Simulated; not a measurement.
**An N vacancy in wurtzite AlN, 95 atoms, charge 0**

Aim: the barrier for an atom's jump, from a relaxed start and a climbing-image band; single points by other levels frame it (PBEsol and HSE06).

Method: density functional theory, PAW datasets, plane waves.

### Step 1. Starting point

95 atoms (48 Al, 47 N); a = 9.341 Å, b = 10.787 Å, c = 9.967 Å, α = 90.00°, β = 90.00°, γ = 90.00°. All atoms were shaken off their sites by about 0.02 Å along each axis. Defect site 1: (0.500, 0.583, 0.440). Starting moments add up to 1 μB.

The runs, in order: (2) PBEsol relaxation at the single k point (¼, ¼, ¼), on 1 × NVIDIA H100 80GB HBM3 with 4 threads of AMD EPYC 7R13; (3) HSE06 single point at the single k point (¼, ¼, ¼), on 1 × NVIDIA H100 80GB HBM3 with 4 threads of AMD EPYC 7R13; (4) PBEsol band at the single k point (¼, ¼, ¼), on 1 × NVIDIA H100 80GB HBM3 with 4 threads of AMD EPYC 7R13; (5) HSE06 single point at the single k point (¼, ¼, ¼), on 1 × NVIDIA H100 80GB HBM3 with 4 threads of AMD EPYC 7R13.

### Step 2. PBEsol relaxation in the fixed cell

The input, in.yaml:

```yaml
crystal:
  lattice:
    - [9.341448, 0.000000, 0.000000]
    - [0.000000, 10.786575, 0.000000]
    - [0.000000, 0.000000, 9.967057]
  atoms:
    - { symbol: Al, position: [0.166633, 0.080394, 0.245262] }
    - { symbol: Al, position: [0.165341, 0.081077, 0.748516] }
    - { symbol: Al, position: [0.999260, 0.333586, 0.247800] }
    - { symbol: Al, position: [0.001762, 0.332532, 0.749599] }
    - { symbol: Al, position: [0.498627, 0.080851, 0.249031] }
    - { symbol: Al, position: [0.501036, 0.085031, 0.745786] }
    - { symbol: Al, position: [0.335521, 0.332278, 0.248648] }
    - { symbol: Al, position: [0.336384, 0.332122, 0.752288] }
    - { symbol: Al, position: [0.165368, 0.581556, 0.248614] }
    - { symbol: Al, position: [0.168106, 0.585406, 0.751969] }
    - { symbol: Al, position: [0.001463, 0.836081, 0.246799] }
    - { symbol: Al, position: [0.001497, 0.831974, 0.745766] }
    - { symbol: Al, position: [0.831523, 0.087359, 0.247692] }
    - { symbol: Al, position: [0.836141, 0.080536, 0.747854] }
    - { symbol: Al, position: [0.668262, 0.334944, 0.252928] }
    - { symbol: Al, position: [0.668407, 0.332204, 0.747546] }
    - { symbol: Al, position: [0.501890, 0.583496, 0.249321], spin: 0.25 }
    - { symbol: Al, position: [0.501433, 0.582354, 0.748785] }
    - { symbol: Al, position: [0.333485, 0.833943, 0.250432] }
    - { symbol: Al, position: [0.334586, 0.833977, 0.748922] }
    - { symbol: Al, position: [0.832816, 0.580887, 0.246140] }
    - { symbol: Al, position: [0.832735, 0.585875, 0.747230] }
    - { symbol: Al, position: [0.667824, 0.834827, 0.247875] }
    - { symbol: Al, position: [0.667958, 0.836955, 0.752294] }
    - { symbol: Al, position: [0.002082, 0.166924, 0.500191] }
    - { symbol: Al, position: [0.000693, 0.169449, 0.002515] }
    - { symbol: Al, position: [0.334138, 0.165846, 0.495195] }
    - { symbol: Al, position: [0.332573, 0.165303, 0.999648] }
    - { symbol: Al, position: [0.165478, 0.415350, 0.497672] }
    - { symbol: Al, position: [0.163574, 0.419804, 0.996995] }
    - { symbol: Al, position: [0.998634, 0.662864, 0.499054] }
    - { symbol: Al, position: [0.000722, 0.667204, 0.997607] }
    - { symbol: Al, position: [0.667465, 0.165284, 0.499431] }
    - { symbol: Al, position: [0.667269, 0.165512, 0.997884] }
    - { symbol: Al, position: [0.502285, 0.418134, 0.500055], spin: 0.25 }
    - { symbol: Al, position: [0.501037, 0.414734, 0.999684] }
    - { symbol: Al, position: [0.330886, 0.668302, 0.502357], spin: 0.25 }
    - { symbol: Al, position: [0.335750, 0.664390, 0.997644] }
    - { symbol: Al, position: [0.171204, 0.918796, 0.496974] }
    - { symbol: Al, position: [0.164703, 0.918295, 0.002163] }
    - { symbol: Al, position: [0.834996, 0.414258, 0.498235] }
    - { symbol: Al, position: [0.833522, 0.416458, 0.998860] }
    - { symbol: Al, position: [0.664777, 0.666162, 0.493574], spin: 0.25 }
    - { symbol: Al, position: [0.667564, 0.667858, 0.997046] }
    - { symbol: Al, position: [0.498107, 0.916903, 0.497719] }
    - { symbol: Al, position: [0.502422, 0.917245, 0.998109] }
    - { symbol: Al, position: [0.830820, 0.919192, 0.496449] }
    - { symbol: Al, position: [0.831264, 0.920012, 0.000381] }
    - { symbol: N, position: [0.001299, 0.166391, 0.191316] }
    - { symbol: N, position: [0.002932, 0.166920, 0.690022] }
    - { symbol: N, position: [0.339575, 0.167724, 0.192483] }
    - { symbol: N, position: [0.332745, 0.166864, 0.686988] }
    - { symbol: N, position: [0.167613, 0.416405, 0.188848] }
    - { symbol: N, position: [0.168889, 0.417487, 0.688374] }
    - { symbol: N, position: [0.999437, 0.666608, 0.190761] }
    - { symbol: N, position: [0.000714, 0.664628, 0.690533] }
    - { symbol: N, position: [0.665905, 0.169711, 0.191488] }
    - { symbol: N, position: [0.667831, 0.164137, 0.688672] }
    - { symbol: N, position: [0.501414, 0.415239, 0.190449] }
    - { symbol: N, position: [0.504901, 0.418204, 0.688743] }
    - { symbol: N, position: [0.334826, 0.665423, 0.189809] }
    - { symbol: N, position: [0.332227, 0.668212, 0.690285] }
    - { symbol: N, position: [0.168302, 0.916486, 0.188160] }
    - { symbol: N, position: [0.170884, 0.917237, 0.687022] }
    - { symbol: N, position: [0.836556, 0.416418, 0.192409] }
    - { symbol: N, position: [0.831367, 0.416938, 0.686607] }
    - { symbol: N, position: [0.663123, 0.666517, 0.188880] }
    - { symbol: N, position: [0.664520, 0.668605, 0.685651] }
    - { symbol: N, position: [0.497593, 0.916091, 0.189363] }
    - { symbol: N, position: [0.497311, 0.920777, 0.687060] }
    - { symbol: N, position: [0.831862, 0.916601, 0.189468] }
    - { symbol: N, position: [0.833986, 0.916166, 0.688866] }
    - { symbol: N, position: [0.165959, 0.083649, 0.443051] }
    - { symbol: N, position: [0.168847, 0.078399, 0.939819] }
    - { symbol: N, position: [0.998794, 0.334210, 0.443555] }
    - { symbol: N, position: [0.000011, 0.330455, 0.941197] }
    - { symbol: N, position: [0.497593, 0.081061, 0.442723] }
    - { symbol: N, position: [0.500353, 0.083005, 0.938918] }
    - { symbol: N, position: [0.331767, 0.333854, 0.437599] }
    - { symbol: N, position: [0.332922, 0.330856, 0.941458] }
    - { symbol: N, position: [0.166794, 0.578796, 0.442104] }
    - { symbol: N, position: [0.166784, 0.584163, 0.939846] }
    - { symbol: N, position: [0.000020, 0.833741, 0.440558] }
    - { symbol: N, position: [0.000068, 0.833584, 0.942306] }
    - { symbol: N, position: [0.828128, 0.082380, 0.439591] }
    - { symbol: N, position: [0.833065, 0.082711, 0.938624] }
    - { symbol: N, position: [0.665153, 0.330254, 0.437722] }
    - { symbol: N, position: [0.666985, 0.330422, 0.941071] }
    - { symbol: N, position: [0.500122, 0.584581, 0.939963] }
    - { symbol: N, position: [0.333150, 0.831915, 0.442120] }
    - { symbol: N, position: [0.334284, 0.833791, 0.938768] }
    - { symbol: N, position: [0.835856, 0.582775, 0.439075] }
    - { symbol: N, position: [0.829763, 0.585290, 0.940413] }
    - { symbol: N, position: [0.666426, 0.833936, 0.439493] }
    - { symbol: N, position: [0.666817, 0.832704, 0.939708] }
  symmetry: { detect: false }
kpoints:
  mp_grid: { grid: [1, 1, 1], shift: [0.25, 0.25, 0.25] }
hamiltonian:
  xc: pbesol
magnetization:
  spin_polarized: true
scf:
  occupations: { method: fermi_dirac, width: 0.01 }
relax:
  f_tol: 0.03
  max_steps: 80
  escape_saddle: false
  adjacent_minimum: "off"
output:
  forces: true
  eigenvalues: true
  populations: true
```

The run is started by

```sh
dft run in.yaml --threads 4 --pin off --max-ram 42750MiB --runs-dir r --events-out ev --progress --plain --backend cuda --devices 0, --max-vram 37GiB
```

What it wrote:

```text
Pseudopotentials: kind: paw
Functional definition: PBEsol
  exchange = pbesol_x
  correlation = pbesol_c
Crystal: 95 atoms, lattice volume = 1004.303 Å³
Basis set: ecut = 420 eV, 19611 PW (Γ), exchange–correlation on 128×150×144 points (8 copies of the dense FFT grid, shifted against one another)
Bands: 285, of which v1, the nominal top of the filled ones, is band 190 counted from 1 (189 counted from 0)
Symmetry: 1 space group operations
k-points: 1
Non-local potential: Al, projectors of the file, l = 0: 2, l = 1: 2, l = 2: 1
Non-local potential: N, projectors of the file, l = 0: 2, l = 1: 2, l = 2: 1
PAW form: soft (Blöchl's): semilocal exchange-correlation on the pseudo side does not see the compensation charge
PAW frozen core: Al, regenerated for the run's functional, and the local potential with it (the file was generated under x = pbe(κ = 0.804, μ = 0.2195149727645171), c = pbe(β = 0.06672455060314922))
PAW frozen core: N, regenerated for the run's functional, and the local potential with it (the file was generated under x = pbe(κ = 0.804, μ = 0.2195149727645171), c = pbe(β = 0.06672455060314922))
PAW one-centre angular grid: Al, 110 points (default); XC on 64 Gauss nodes
PAW one-centre angular grid: N, 110 points (default); XC on 64 Gauss nodes
Initial density: superposition of atomic densities (chi_scale 0.1, normalization cell, long waves kept (reshape's long-wave potential 0.19 eV rms))
Starting moments: Σ|m| = 1 μB on 4 of 95 sites
Initial wavefunctions: pseudopotential atomic-orbital guess
Functional: x = pbesol(κ = 0.804, μ = 0.12345679012345678), c = pbesol(β = 0.046)
SCF iter   1: F=—  HF=-43163.072243 eV  |F-HF|=—  |Δ(HF+E_count)|=         —  Δρ=6.46e-2 (↑6.46e-2 ↓6.43e-2)  dr2=2.07e2  dr2_m=3.54e-2  M=1.000 μB ∫|m|=1.039 μB  β_m=0.30  ethr=3.10e-3  ⟨swp⟩=6.0  Hψ=2453  notcnv=0  defer=40
preconditioner: auto → Resta (q_TF=auto, 2.319 Å⁻¹)  ε∞=3.7  [insulator: Δε(μ)=0.104 eV  Ē_g=14.010 eV  σ=0.010 eV  W_gap=0.99  n_scr=206 (ndim 8)  ℏωp=22.8 eV  f_vac=0.000  D(μ)=1.09/eV (n_scr^D=0)  ε∞_Penn≈3.7]
spin=Collinear: Resta preconditioning applied to the charge; magnetization (m = ρ↑ − ρ↓) channel mixes plain (no charge-response kernel on spin).
SCF iter   2: F=—  HF=-43114.891031 eV  |F-HF|=—  |Δ(HF+E_count)|=    4.82e1  Δρ=3.12e-2 (↑3.12e-2 ↓3.10e-2)  dr2=4.83e1  dr2_m=1.98e-2  M=1.000 μB ∫|m|=1.043 μB  β_m=0.30  ethr=3.10e-3  ⟨swp⟩=2.0  Hψ=1047  notcnv=0  defer=178
SCF iter   3: F=—  HF=-43101.606852 eV  |F-HF|=—  |Δ(HF+E_count)|=    1.33e1  Δρ=1.64e-2 (↑1.63e-2 ↓1.64e-2)  dr2=5.45e0  dr2_m=9.45e-3  M=1.000 μB ∫|m|=1.039 μB  β_m=0.30  ethr=3.10e-3  ⟨swp⟩=3.0  Hψ=1042  notcnv=0  defer=170
SCF iter   4: F=—  HF=-43100.253780 eV  |F-HF|=—  |Δ(HF+E_count)|=    1.35e0  Δρ=2.04e-3 (↑1.97e-3 ↓2.04e-3)  dr2=1.09e-1  dr2_m=3.90e-3  M=1.000 μB ∫|m|=1.028 μB  β_m=0.30  ethr=1.44e-3  ⟨swp⟩=2.0  Hψ=422  notcnv=0  defer=170
SCF iter   5: F=—  HF=-43100.281178 eV  |F-HF|=—  |Δ(HF+E_count)|=   2.74e-2  Δρ=1.27e-3 (↑1.27e-3 ↓1.22e-3)  dr2=2.54e-2  dr2_m=2.67e-3  M=1.000 μB ∫|m|=1.033 μB  β_m=0.30  ethr=2.87e-5  ⟨swp⟩=3.0  Hψ=679  notcnv=0  defer=170
SCF iter   6: F=—  HF=-43100.290070 eV  |F-HF|=—  |Δ(HF+E_count)|=   8.89e-3  Δρ=6.65e-4 (↑6.65e-4 ↓6.16e-4)  dr2=4.51e-3  dr2_m=1.89e-3  M=1.000 μB ∫|m|=1.039 μB  β_m=0.30  ethr=6.69e-6  ⟨swp⟩=3.5  Hψ=724  notcnv=0  defer=170
SCF iter   7: F=—  HF=-43100.295978 eV  |F-HF|=—  |Δ(HF+E_count)|=   5.91e-3  Δρ=4.24e-4 (↑4.24e-4 ↓3.51e-4)  dr2=1.02e-3  dr2_m=1.20e-3  M=1.000 μB ∫|m|=1.043 μB  β_m=0.30  ethr=1.19e-6  ⟨swp⟩=2.0  Hψ=792  notcnv=0  defer=170
SCF iter   8: F=—  HF=-43100.298032 eV  |F-HF|=—  |Δ(HF+E_count)|=   2.05e-3  Δρ=3.17e-4 (↑3.17e-4 ↓2.60e-4)  dr2=2.48e-4  dr2_m=7.33e-4  M=1.000 μB ∫|m|=1.046 μB  β_m=0.30  ethr=2.70e-7  ⟨swp⟩=2.0  Hψ=689  notcnv=0  defer=170
Mixer restart at iter 8: flushing history
spin-set hold released at iteration 8 (site moments contracting): the magnetisation degrees of freedom join the quasi-Newton model from the next iteration; the mixer history was flushed
SCF iter   9: F=—  HF=-43100.299223 eV  |F-HF|=—  |Δ(HF+E_count)|=   1.19e-3  Δρ=2.63e-4 (↑2.63e-4 ↓1.98e-4)  dr2=2.24e-4  dr2_m=4.66e-4  M=1.000 μB ∫|m|=1.049 μB  β_m=0.60  ethr=6.53e-8  ⟨swp⟩=2.5  Hψ=690  notcnv=0  defer=170
SCF iter  10: F=—  HF=-43100.301085 eV  |F-HF|=—  |Δ(HF+E_count)|=   1.86e-3  Δρ=5.49e-5 (↑5.49e-5 ↓3.43e-5)  dr2=4.85e-5  dr2_m=1.01e-5  M=1.000 μB ∫|m|=1.059 μB  β_m=0.69  ethr=5.90e-8  ⟨swp⟩=3.5  Hψ=936  notcnv=0  defer=170
SCF iter  11: F=—  HF=-43100.301113 eV  |F-HF|=—  |Δ(HF+E_count)|=   2.82e-5  Δρ=3.35e-5 (↑3.35e-5 ↓1.83e-5)  dr2=3.15e-5  dr2_m=2.02e-6  M=1.000 μB ∫|m|=1.061 μB  β_m=0.66  ethr=5.94e-9  ⟨swp⟩=16.0  Hψ=3735  notcnv=0
SCF iter  12: F=—  HF=-43100.301111 eV  |F-HF|=—  |Δ(HF+E_count)|=   2.64e-6  Δρ=1.06e-5 (↑1.06e-5 ↓4.83e-6)  dr2=2.30e-6  dr2_m=3.03e-7  M=1.000 μB ∫|m|=1.060 μB  β_m=0.76  ethr=5.94e-9  ⟨swp⟩=5.0  Hψ=1769  notcnv=0
SCF iter  13: F=-43100.301111 eV  HF=-43100.301111 eV  |F-HF|=2.26e-7  |Δ(HF+E_count)|=   4.14e-7  Δρ=3.47e-6 (↑3.47e-6 ↓2.07e-6)  dr2=3.62e-7  dr2_m=1.68e-8  M=1.000 μB ∫|m|=1.060 μB  ethr=6.06e-10  ⟨swp⟩=4.5  Hψ=1567  notcnv=0
SCF 1 converged in 13 iterations: F = -43100.301111 eV  dr2 = 3.62e-7
relax step   1: F+E_penalty+E_count = -43100.30111072 eV  Δ(F+E_penalty+E_count) = +0.000e0 eV  max|allowed force component| = 1.299e0 eV/Å  Δτ_max = 0.0000 Å  (13 SCF iters, dr2 threshold 2.25e-5 eV, accepted)
[... from here on, the SCF cycles and remarks between the steps are left out ...]
relax step   2: F+E_penalty+E_count = -43101.16106403 eV  Δ(F+E_penalty+E_count) = -8.600e-1 eV  max|allowed force component| = 7.783e-1 eV/Å  Δτ_max = 0.0787 Å  (5 SCF iters, dr2 threshold 1.00e-4 eV, accepted)
relax step   3: F+E_penalty+E_count = -43101.47922139 eV  Δ(F+E_penalty+E_count) = -3.182e-1 eV  max|allowed force component| = 1.802e-1 eV/Å  Δτ_max = 0.0566 Å  (6 SCF iters, dr2 threshold 3.79e-5 eV, accepted)
relax step   4: F+E_penalty+E_count = -43101.48740873 eV  Δ(F+E_penalty+E_count) = -8.187e-3 eV  max|allowed force component| = 3.199e-1 eV/Å  Δτ_max = 0.0981 Å  (8 SCF iters, dr2 threshold 2.03e-6 eV, accepted)
relax step   5: F+E_penalty+E_count = -43101.53442187 eV  Δ(F+E_penalty+E_count) = -4.701e-2 eV  max|allowed force component| = 9.906e-2 eV/Å  Δτ_max = 0.0275 Å  (5 SCF iters, dr2 threshold 6.40e-6 eV, accepted)
relax step   6: F+E_penalty+E_count = -43101.55005578 eV  Δ(F+E_penalty+E_count) = -1.563e-2 eV  max|allowed force component| = 6.502e-2 eV/Å  Δτ_max = 0.0302 Å  (8 SCF iters, dr2 threshold 9.41e-7 eV, accepted)
relax step   7: F+E_penalty+E_count = -43101.55229229 eV  Δ(F+E_penalty+E_count) = -2.237e-3 eV  max|allowed force component| = 7.008e-2 eV/Å  Δτ_max = 0.0114 Å  (7 SCF iters, accepted)
relax step   8: F+E_penalty+E_count = -43101.55026370 eV  Δ(F+E_penalty+E_count) = +2.029e-3 eV  max|allowed force component| = 2.158e-1 eV/Å  Δτ_max = 0.0244 Å  (6 SCF iters, dr2 threshold 2.12e-6 eV, rejected (line search))
relax step   9: F+E_penalty+E_count = -43101.55436059 eV  Δ(F+E_penalty+E_count) = -2.068e-3 eV  max|allowed force component| = 1.709e-2 eV/Å  Δτ_max = 0.0120 Å  (7 SCF iters, accepted)
SCF converged after 7 iterations
Magnetization: 1.0000 μB (190.0000 up, 189.0000 down)
Absolute magnetization: 1.0832 μB (∫|ρ↑−ρ↓|, with the PAW one-centre terms)
Spin contamination: 0.0042 ħ² per cell (⟨S²⟩ above its minimum at these occupations)
Per-site moments (μB) at R_I (Å): [(5.327163362038527e-5, 0.7794051535750417), (-7.3759414752973735e-6, 0.7796671708326582), (4.895572446940587e-5, 0.7802245159219756), (3.0281804556978133e-6, 0.7790100684267518), (2.9619005007802094e-5, 0.7789935001360897), (0.00027103692386349287, 0.7798392151911007), (-0.00023872502955964338, 0.7784574576548752), (0.00012134952916931176, 0.777818937404766), (0. [...]
Free energy (F): -43101.554361 eV
Harris-Foulkes:  -43101.554361 eV  (|F-HF|=1.46e-11)
Internal energy: -43101.554361 eV  (E = F + TS)
E sigma→0 (E₀):  -43101.554361 eV
Fermi energy:    10.507598 eV
--- Per-component energies (eV) ---
  E_band       = 660.597056
  E_kinetic    = 7480.552969
  E_local      = -10725.552996  (includes V_loc(G=0)·N_el)
  E_nonlocal   = 2625.180577
  E_hartree    = 3727.908530
  E_xc         = -4770.019068
  E_vxc        = -5077.669274  (∫ρ·V_xc dr)
  E_paw        = -27607.737229  (= ΣΔE_a)
  E_vpaw       = -1097.734859  (= ΣTr[D̂ρ^β])
  E_aug_tail   = 0.004407  (compensation charges beyond the density's cutoff)
  E_ewald      = -13834.130870
  E_core_change = 2.239318  (= ΣΔE_core)
  E_smearing   = -0.000000  (= −TS)
  E_closure    = 0.000000  (closes the sum)
  Σ components = -43101.554361   (vs F -43101.554361, Δ=0.00e0)
--- Forces (eV/Å), atoms counted from 1 ---
  atom   1  Al     0.00048840     0.00227501     0.00296796
  atom   2  Al    -0.00068331    -0.00062555     0.00101630
[... 14 atoms left out ...]
  atom  17  Al    -0.01348567     0.00473935     0.00844960
  atom  18  Al     0.00291727    -0.00037233    -0.00804262
[... 16 atoms left out ...]
  atom  35  Al    -0.00136591    -0.00134249     0.00240065
[... 1 atom left out ...]
  atom  37  Al     0.01397667    -0.01015490    -0.01709312
[... 5 atoms left out ...]
  atom  43  Al     0.00669103    -0.00084759     0.00209843
[... 1 atom left out ...]
  atom  45  Al    -0.00592200    -0.00580417    -0.00164605
[... 13 atoms left out ...]
  atom  59  N     -0.00096205     0.00508775     0.00891385
  atom  60  N     -0.00009051    -0.00215674     0.00060585
  atom  61  N      0.00050956    -0.00061978    -0.00589252
  atom  62  N      0.00842103     0.00053048    -0.00488477
[... 4 atoms left out ...]
  atom  67  N     -0.00195066    -0.00026075     0.00444646
  atom  68  N     -0.00445011     0.00060732    -0.00135658
[... 21 atoms left out ...]
  atom  90  N     -0.00091734     0.00826925     0.00342992
[... 1 atom left out ...]
  atom  92  N     -0.00583836     0.00474025     0.00344971
[... 3 atoms left out ...]
  max |Σ_I F_I| component: 7.26e-5 eV/Å
--- Band table (eV) ---
  k-point 0 ↑: bands = [... 177 lower levels ..., "6.2511", "6.2752", "6.2942", "6.3644", "6.3951", "6.4216", "6.4448", "6.5586", "6.6211", "6.6647", "6.7284", "7.0644", "10.1525", "10.9567", "11.0191", "11.9481", "12.0428", "12.1620", "12.2544", "12.3036", "12.3428", "12.4471", "12.5088", "12.6068", ... 84 higher levels ...]
[... 1 line left out ...]
--- Relaxed structure (9 steps of the walk, 8 accepted, 0 SCFs on fresh bases) ---
  F+E_penalty+E_count = -43101.55436059 eV   max|allowed force component| = 1.709e-2 eV/Å
  atoms:
    - { symbol: Al, position: [0.16672542434452023, 0.08236147300534001, 0.2485951286197489] }
    - { symbol: Al, position: [0.1667927437690862, 0.0839259038901075, 0.7486362996935388] }
[... 14 atoms left out ...]
    - { symbol: Al, position: [0.5001630769264434, 0.5740942559927337, 0.24859959273070373] }
[... 17 atoms left out ...]
    - { symbol: Al, position: [0.5000833192153225, 0.41814298752344814, 0.4890224358983145] }
[... 1 atom left out ...]
    - { symbol: Al, position: [0.34178204155732717, 0.6713154942439986, 0.5032338043372175] }
[... 5 atoms left out ...]
    - { symbol: Al, position: [0.658639136391, 0.6713496330825103, 0.5032740087071875] }
[... 15 atoms left out ...]
    - { symbol: N, position: [0.5003187771004485, 0.4100403499596911, 0.18312273777193713] }
    - { symbol: N, position: [0.500200917073885, 0.41969164317180013, 0.6828484442344506] }
    - { symbol: N, position: [0.33615816497806894, 0.6647227906093978, 0.19218455764297532] }
[... 5 atoms left out ...]
    - { symbol: N, position: [0.6642950662955004, 0.6646415566966648, 0.19222109048520006] }
    - { symbol: N, position: [0.6689724007396767, 0.6678799886100713, 0.6939013064842598] }
[... 27 atoms left out; the next input holds them all, rounded ...]
--- Löwdin populations: 95 sites ---
  site symbol       q [e]    m [muB]
     0     Al      1.9254     0.0007
     1     Al      1.9249     0.0001
[... 14 atoms left out ...]
    16     Al      2.1782     0.1683
[... 17 atoms left out ...]
    34     Al      2.1811     0.1245
[... 1 atom left out ...]
    36     Al      2.1842     0.1545
[... 5 atoms left out ...]
    42     Al      2.1885     0.1580
[... 15 atoms left out ...]
    58      N      6.0127     0.0543
    59      N      5.9885    -0.0025
    60      N      5.9946     0.0019
[... 5 atoms left out ...]
    66      N      5.9945     0.0015
    67      N      6.0087     0.0311
[... 27 atoms left out ...]
  spilling = 0.008238 (of n_electrons = 379.000000)
```

It took 14 s on 1 × NVIDIA H100 80GB HBM3 with 4 threads of AMD EPYC 7R13, shared host; peak host memory 1.5 GiB.

Recorded steps of the relaxation:

| accepted step | energy change (eV) | largest force component (eV/Å) | SCF cycles |
| --- | --- | --- | --- |
| 1 | 0.000 | 1.299 | 13 |
| 2 | -0.860 | 0.778 | 5 |
| 3 | -1.178 | 0.180 | 6 |
| 4 | -1.186 | 0.320 | 8 |
| 5 | -1.233 | 0.099 | 5 |
| 6 | -1.249 | 0.065 | 8 |
| 7 | -1.251 | 0.070 | 7 |
| 8 | -1.253 | 0.017 | 7 |

Largest shifts, less the median shift:

| atom | shift (Å) | dx | dy | dz |
| --- | --- | --- | --- | --- |
| Al43 | 0.121 | -0.055 | 0.056 | 0.092 |
| Al35 | 0.116 | -0.018 | 0.001 | -0.115 |
| Al37 | 0.109 | 0.104 | 0.033 | 0.004 |
| Al17 | 0.103 | -0.014 | -0.101 | -0.012 |
| N59 | 0.096 | -0.008 | -0.056 | -0.078 |
| N68 | 0.089 | 0.044 | -0.007 | 0.077 |
| N81 | 0.088 | 0.053 | 0.070 | -0.007 |
| Al8 | 0.082 | -0.023 | 0.024 | -0.075 |

Distances from the vacant site:

| atom | before (Å) | after (Å) | own shift (Å) |
| --- | --- | --- | --- |
| Al35 | 1.881 | 1.849 | 0.112 |
| Al37 | 1.931 | 1.868 | 0.107 |
| Al43 | 1.860 | 1.871 | 0.126 |
| Al17 | 1.896 | 1.905 | 0.103 |
| N60 | 3.057 | 3.000 | 0.075 |
| N61 | 3.059 | 3.031 | 0.028 |
| N67 | 3.061 | 3.033 | 0.040 |
| N81 | 3.113 | 3.062 | 0.086 |

At the single k point (¼, ¼, ¼) the filled levels end at 10.153 eV and the empty ones begin at 10.863 eV, a spacing of 0.71 eV.

Largest Löwdin moments: Al17 +0.17, Al43 +0.16, Al37 +0.15, Al35 +0.12, N59 +0.05, N68 +0.03.

(Part 1 of 4 ends here.)
